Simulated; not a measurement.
**C2H4ClNOSi: geometry optimisation**

The task: find the minimum of C2H4ClNOSi nearest to the start.

Method: RKS r2SCAN-D4/def2-SVP; program: unnamed code.

### 1 The starting structure

SMILES `C[SiH](Cl)N=C=O`, 10 atoms, charge 0, spin multiplicity 1.

Atoms are counted from 1 here; the program's logs count them from 0.

Bond lengths: C1–Si2 1.866 Å, C1–H7 1.108 Å, C1–H8 1.109 Å, C1–H9 1.108 Å, Si2–Cl3 2.084 Å, Si2–N4 1.729 Å, Si2–H10 1.497 Å, N4–C5 1.211 Å, C5–O6 1.181 Å. Angles: Si2–C1–H7 110.5°, Si2–C1–H8 110.1°, Si2–C1–H9 110.5°, H7–C1–H8 108.6°, H7–C1–H9 108.5°, H8–C1–H9 108.6°, C1–Si2–Cl3 109.6°, C1–Si2–N4 109.4°, C1–Si2–H10 113.2°, Cl3–Si2–N4 108.6°, Cl3–Si2–H10 107.7°, N4–Si2–H10 108.2°, Si2–N4–C5 166.4°, N4–C5–O6 178.2°.

Coordinates:

```xyz
10
charge 0, multiplicity 1
C     0.0863   -1.6217   -0.0445
Si    0.7309    0.1280   -0.1033
Cl    1.3430    0.5845   -2.0425
N    -0.5305    1.2210    0.3480
C    -1.2765    2.1655    0.4859
O    -2.0242    3.0654    0.6443
H    -0.7647   -1.7463   -0.7431
H    -0.2597   -1.8659    0.9806
H     0.8822   -2.3386   -0.3293
H     1.8964    0.3568    0.8072
```

### 2 Relaxation

File input.yaml:

```yaml
crystal:
  periodic: [false, false, false]
  atoms:
    - { symbol: C, position_ang: [0.086309, -1.62167, -0.044489] }
    - { symbol: Si, position_ang: [0.730859, 0.127997, -0.103331] }
    - { symbol: Cl, position_ang: [1.343012, 0.584454, -2.042537] }
    - { symbol: "N", position_ang: [-0.530492, 1.221049, 0.348033] }
    - { symbol: C, position_ang: [-1.27648, 2.165538, 0.485873] }
    - { symbol: O, position_ang: [-2.024209, 3.065426, 0.64426] }
    - { symbol: H, position_ang: [-0.764704, -1.746307, -0.743111] }
    - { symbol: H, position_ang: [-0.259696, -1.865865, 0.9806] }
    - { symbol: H, position_ang: [0.882163, -2.338563, -0.329275] }
    - { symbol: H, position_ang: [1.896437, 0.356841, 0.807177] }
basis:
  gaussian: { orbitals: def2-SVP }
hamiltonian:
  xc: r2scan
  dispersion: d4
output:
  forces: true
relax:
  f_tol: 0.003
  max_steps: 120
```

Launch:

```sh
$ dft run input.yaml --threads 1 --pin off --max-ram 2560MiB --backend cpu --events-out ev --progress --plain --runs-dir out
```

The log of the run:

```text
Warning: RAYON_NUM_THREADS=1 ignored (pool sized by the plan → 1); use --threads N
The last accepted step is kept in <dir> (removed where the run ends without a failure and the disk answers)
Engine: dft, aarch64-unknown-linux-gnu
Functional definition: r2SCAN
  parameter k0 = 0.174
  parameter k1 = 0.065
  parameter a1 = 4.9479
  exchange = r2scan_x(k0 = k0, k1 = k1, a1 = a1)
  correlation = r2scan_c
1254 factors; their error is unknown
mean field evaluation 1: about -26055.0130 eV, gradient 6.7e1 eV
mean field evaluation 2: about -26044.8533 eV, gradient 9.3e1 eV
mean field evaluation 4: about -26064.2381 eV, gradient 6.4e0 eV
mean field evaluation 8: about -26064.3341 eV, gradient 1.7e-1 eV
mean field evaluation 16: about -26064.2638 eV, gradient 2.0e-4 eV
mean field -26064.26382802 eV, -957.8440286872 hartree, gradient 3.6e-5 eV, S^2 0.000000; 0 other end points of the search recorded, 0 dependent functions left out
the calculation of the forces begins
reference -26064.26383645 eV, -957.8440289968 hartree; 31, 31 occupied and 81, 81 virtual orbitals, 1254 factors
relax step   1: F+E_penalty+E_count = -26064.32693702 eV  Δ(F+E_penalty+E_count) = +0.000e0 eV  max|allowed force component| = 7.335e-1 eV/Å  Δτ_max = 0.0000 Å  (28 SCF iters, accepted)
these checks for a lower state are left out or cut short: starts, cluster_reference, orbital_swaps, neighbouring_geometries, increment
1254 factors; their error is unknown
mean field -26064.27862193 eV, -957.8445723535 hartree, gradient 1.6e-5 eV, S^2 0.000000; 0 other end points of the search recorded, 0 dependent functions left out
the calculation of the forces begins
reference -26064.27863033 eV, -957.8445726621 hartree; 31, 31 occupied and 81, 81 virtual orbitals, 1254 factors
relax step   2: F+E_penalty+E_count = -26064.34190516 eV  Δ(F+E_penalty+E_count) = -1.497e-2 eV  max|allowed force component| = 1.136e-1 eV/Å  Δτ_max = 0.0202 Å  (31 SCF iters, accepted)
these checks for a lower state are left out or cut short: starts, cluster_reference, orbital_swaps, neighbouring_geometries, increment
1254 factors; their error is unknown
mean field evaluation 32: about -26064.2795 eV, gradient 1.6e-5 eV
mean field -26064.27946695 eV, -957.8446034071 hartree, gradient 1.6e-5 eV, S^2 0.000000; 0 other end points of the search recorded, 0 dependent functions left out
the calculation of the forces begins
reference -26064.27947534 eV, -957.8446037155 hartree; 31, 31 occupied and 81, 81 virtual orbitals, 1254 factors
relax step   3: F+E_penalty+E_count = -26064.34279562 eV  Δ(F+E_penalty+E_count) = -8.905e-4 eV  max|allowed force component| = 4.746e-2 eV/Å  Δτ_max = 0.0062 Å  (32 SCF iters, accepted)
these checks for a lower state are left out or cut short: starts, cluster_reference, orbital_swaps, neighbouring_geometries, increment
1254 factors; their error is unknown
mean field -26064.27951976 eV, -957.8446053479 hartree, gradient 1.9e-5 eV, S^2 0.000000; 0 other end points of the search recorded, 0 dependent functions left out
the calculation of the forces begins
reference -26064.27952815 eV, -957.8446056562 hartree; 31, 31 occupied and 81, 81 virtual orbitals, 1254 factors
relax step   4: F+E_penalty+E_count = -26064.34286100 eV  Δ(F+E_penalty+E_count) = -6.538e-5 eV  max|allowed force component| = 1.187e-2 eV/Å  Δτ_max = 0.0021 Å  (24 SCF iters, accepted)
these checks for a lower state are left out or cut short: starts, cluster_reference, orbital_swaps, neighbouring_geometries, increment
1254 factors; their error is unknown
mean field -26064.27954368 eV, -957.8446062271 hartree, gradient 2.6e-5 eV, S^2 0.000000; 0 other end points of the search recorded, 0 dependent functions left out
the calculation of the forces begins
reference -26064.27955207 eV, -957.8446065355 hartree; 31, 31 occupied and 81, 81 virtual orbitals, 1254 factors
relax step   5: F+E_penalty+E_count = -26064.34288092 eV  Δ(F+E_penalty+E_count) = -1.992e-5 eV  max|allowed force component| = 2.095e-2 eV/Å  Δτ_max = 0.0021 Å  (23 SCF iters, accepted)
these checks for a lower state are left out or cut short: starts, cluster_reference, orbital_swaps, neighbouring_geometries, increment
1254 factors; their error is unknown
mean field -26064.27961174 eV, -957.8446087281 hartree, gradient 1.6e-5 eV, S^2 0.000000; 0 other end points of the search recorded, 0 dependent functions left out
the calculation of the forces begins
reference -26064.27962013 eV, -957.8446090365 hartree; 31, 31 occupied and 81, 81 virtual orbitals, 1254 factors
relax step   6: F+E_penalty+E_count = -26064.34294021 eV  Δ(F+E_penalty+E_count) = -5.928e-5 eV  max|allowed force component| = 1.570e-2 eV/Å  Δτ_max = 0.0053 Å  (31 SCF iters, accepted)
these checks for a lower state are left out or cut short: starts, cluster_reference, orbital_swaps, neighbouring_geometries, increment
1254 factors; their error is unknown
mean field -26064.27980380 eV, -957.8446157861 hartree, gradient 1.5e-5 eV, S^2 0.000000; 0 other end points of the search recorded, 0 dependent functions left out
the calculation of the forces begins
reference -26064.27981219 eV, -957.8446160947 hartree; 31, 31 occupied and 81, 81 virtual orbitals, 1254 factors
relax step   7: F+E_penalty+E_count = -26064.34312528 eV  Δ(F+E_penalty+E_count) = -1.851e-4 eV  max|allowed force component| = 6.867e-3 eV/Å  Δτ_max = 0.0233 Å  (30 SCF iters, accepted)
these checks for a lower state are left out or cut short: starts, cluster_reference, orbital_swaps, neighbouring_geometries, increment
1254 factors; their error is unknown
mean field evaluation 64: about -26064.2798 eV, gradient 1.5e-5 eV
mean field -26064.27983035 eV, -957.8446167621 hartree, gradient 1.5e-5 eV, S^2 0.000000; 0 other end points of the search recorded, 0 dependent functions left out
the calculation of the forces begins
reference -26064.27983875 eV, -957.8446170708 hartree; 31, 31 occupied and 81, 81 virtual orbitals, 1254 factors
relax step   8: F+E_penalty+E_count = -26064.34314745 eV  Δ(F+E_penalty+E_count) = -2.216e-5 eV  max|allowed force component| = 2.757e-2 eV/Å  Δτ_max = 0.0105 Å  (31 SCF iters, accepted)
these checks for a lower state are left out or cut short: starts, cluster_reference, orbital_swaps, neighbouring_geometries, increment
1254 factors; their error is unknown
mean field -26064.27977733 eV, -957.8446148134 hartree, gradient 1.2e-5 eV, S^2 0.000000; 0 other end points of the search recorded, 0 dependent functions left out
the calculation of the forces begins
reference -26064.27978573 eV, -957.8446151221 hartree; 31, 31 occupied and 81, 81 virtual orbitals, 1254 factors
relax step   9: F+E_penalty+E_count = -26064.34309803 eV  Δ(F+E_penalty+E_count) = +4.941e-5 eV  max|allowed force component| = 2.457e-2 eV/Å  Δτ_max = 0.0051 Å  (25 SCF iters, rejected (line search))
these checks for a lower state are left out or cut short: starts, cluster_reference, orbital_swaps, neighbouring_geometries, increment
1254 factors; their error is unknown
mean field -26064.27984662 eV, -957.8446173598 hartree, gradient 1.9e-5 eV, S^2 0.000000; 0 other end points of the search recorded, 0 dependent functions left out
the calculation of the forces begins
reference -26064.27985502 eV, -957.8446176685 hartree; 31, 31 occupied and 81, 81 virtual orbitals, 1254 factors
relax step  10: F+E_penalty+E_count = -26064.34317085 eV  Δ(F+E_penalty+E_count) = -2.340e-5 eV  max|allowed force component| = 6.669e-3 eV/Å  Δτ_max = 0.0025 Å  (25 SCF iters, accepted)
these checks for a lower state are left out or cut short: starts, cluster_reference, orbital_swaps, neighbouring_geometries, increment
1254 factors; their error is unknown
mean field -26064.27986198 eV, -957.8446179242 hartree, gradient 1.5e-5 eV, S^2 0.000000; 0 other end points of the search recorded, 0 dependent functions left out
the calculation of the forces begins
reference -26064.27987038 eV, -957.8446182329 hartree; 31, 31 occupied and 81, 81 virtual orbitals, 1254 factors
relax step  11: F+E_penalty+E_count = -26064.34318810 eV  Δ(F+E_penalty+E_count) = -1.725e-5 eV  max|allowed force component| = 2.497e-3 eV/Å  Δτ_max = 0.0061 Å  (31 SCF iters, accepted)
these checks for a lower state are left out or cut short: starts, cluster_reference, orbital_swaps, neighbouring_geometries, increment
1254 factors; their error is unknown
mean field -26064.27985160 eV, -957.8446175430 hartree, gradient 1.4e-5 eV, S^2 0.000000; 0 other end points of the search recorded, 0 dependent functions left out
the calculation of the forces begins
reference -26064.27986001 eV, -957.8446178518 hartree; 31, 31 occupied and 81, 81 virtual orbitals, 1254 factors
relax step  12: F+E_penalty+E_count = -26064.34318429 eV  Δ(F+E_penalty+E_count) = +3.814e-6 eV  max|allowed force component| = 1.521e-2 eV/Å  Δτ_max = 0.0166 Å  (31 SCF iters, rejected (line search))
these checks for a lower state are left out or cut short: starts, cluster_reference, orbital_swaps, neighbouring_geometries, increment
1254 factors; their error is unknown
mean field evaluation 96: about -26064.2799 eV, gradient 4.9e-4 eV
mean field -26064.27986299 eV, -957.8446179614 hartree, gradient 1.5e-5 eV, S^2 0.000000; 0 other end points of the search recorded, 0 dependent functions left out
the calculation of the forces begins
reference -26064.27987139 eV, -957.8446182701 hartree; 31, 31 occupied and 81, 81 virtual orbitals, 1254 factors
relax step  13: F+E_penalty+E_count = -26064.34319515 eV  Δ(F+E_penalty+E_count) = -7.048e-6 eV  max|allowed force component| = 2.360e-3 eV/Å  Δτ_max = 0.0079 Å  (32 SCF iters, accepted)
1254 factors; their error is unknown
mean field -26064.27986299 eV, -957.8446179614 hartree, gradient 1.5e-5 eV, S^2 0.000000; 1 other end points of the search recorded, 0 dependent functions left out
the calculation of the forces begins
reference -26064.27987139 eV, -957.8446182701 hartree; 31, 31 occupied and 81, 81 virtual orbitals, 1254 factors
Total energy: -26064.34320355 eV, -957.8469456841 hartree
Atom 0 at     0.078785    -1.598702    -0.040915 Å, force     0.001163     0.001093     0.000338 eV/Å
Atom 1 at     0.743713     0.130735    -0.102286 Å, force    -0.002360     0.000280     0.001636 eV/Å
Atom 2 at     1.355672     0.566803    -2.036194 Å, force     0.000087     0.000111    -0.000698 eV/Å
Atom 3 at    -0.491171     1.238318     0.344462 Å, force     0.000838    -0.000104    -0.000643 eV/Å
Atom 4 at    -1.274976     2.140164     0.484510 Å, force    -0.001759     0.000553    -0.000197 eV/Å
Atom 5 at    -2.051377     3.002782     0.643314 Å, force     0.002203    -0.001838    -0.000091 eV/Å
Atom 6 at    -0.771133    -1.708787    -0.732240 Å, force    -0.000208     0.000114    -0.000003 eV/Å
Atom 7 at    -0.267582    -1.841797     0.976479 Å, force     0.000138     0.000174    -0.000531 eV/Å
Atom 8 at     0.854663    -2.325313    -0.328160 Å, force    -0.000408    -0.000218     0.000022 eV/Å
Atom 9 at     1.906604     0.344698     0.794231 Å, force     0.000306    -0.000165     0.000167 eV/Å
Dipole moment:     0.104929    -0.481744     0.179420 e Å
```

Run time: 1.7 min. Hardware: 1 thread of Arm Neoverse V2, shared host; peak memory 0.2 GiB.

Step by step:

| step | energy from step 1 (eV) | largest force component (eV/Å) |
| --- | --- | --- |
| 1 | 0.0000 | 0.7335 |
| 2 | -0.0150 | 0.1136 |
| 3 | -0.0159 | 0.0475 |
| 4 | -0.0159 | 0.0119 |
| 5 | -0.0159 | 0.0210 |
| 6 | -0.0160 | 0.0157 |
| 7 | -0.0162 | 0.0069 |
| 8 | -0.0162 | 0.0276 |
| 9 | -0.0162 | 0.0246 |
| 10 | -0.0162 | 0.0067 |
| 11 | -0.0163 | 0.0025 |
| 12 | -0.0162 | 0.0152 |
| 13 | -0.0163 | 0.0024 |

Bond lengths before and after, largest changes first:

| bond | before (Å) | after (Å) | change (Å) |
| --- | --- | --- | --- |
| Si2–H10 | 1.497 | 1.484 | -0.013 |
| C1–Si2 | 1.866 | 1.854 | -0.012 |
| Si2–N4 | 1.729 | 1.718 | -0.011 |
| Si2–Cl3 | 2.084 | 2.075 | -0.009 |
| C5–O6 | 1.181 | 1.171 | -0.009 |
| N4–C5 | 1.211 | 1.203 | -0.008 |
| C1–H8 | 1.109 | 1.102 | -0.007 |
| C1–H9 | 1.108 | 1.101 | -0.007 |

### 3 What came out

| quantity | value |
| --- | --- |
| energy gained | 0.0163 eV |
| root mean square move | 0.035 Å |
| dipole moment | 2.52 D |

In words: Bond lengths: C1–Si2 1.854 Å, C1–H7 1.101 Å, C1–H8 1.102 Å, C1–H9 1.101 Å, Si2–Cl3 2.075 Å, Si2–N4 1.718 Å, Si2–H10 1.484 Å, N4–C5 1.203 Å, C5–O6 1.171 Å. Angles: Si2–C1–H7 110.4°, Si2–C1–H8 110.4°, Si2–C1–H9 110.7°, H7–C1–H8 108.4°, H7–C1–H9 108.3°, H8–C1–H9 108.5°, C1–Si2–Cl3 109.4°, C1–Si2–N4 109.6°, C1–Si2–H10 113.3°, Cl3–Si2–N4 108.6°, Cl3–Si2–H10 107.6°, N4–Si2–H10 108.3°, Si2–N4–C5 169.1°, N4–C5–O6 178.5°. No frequencies were computed here.
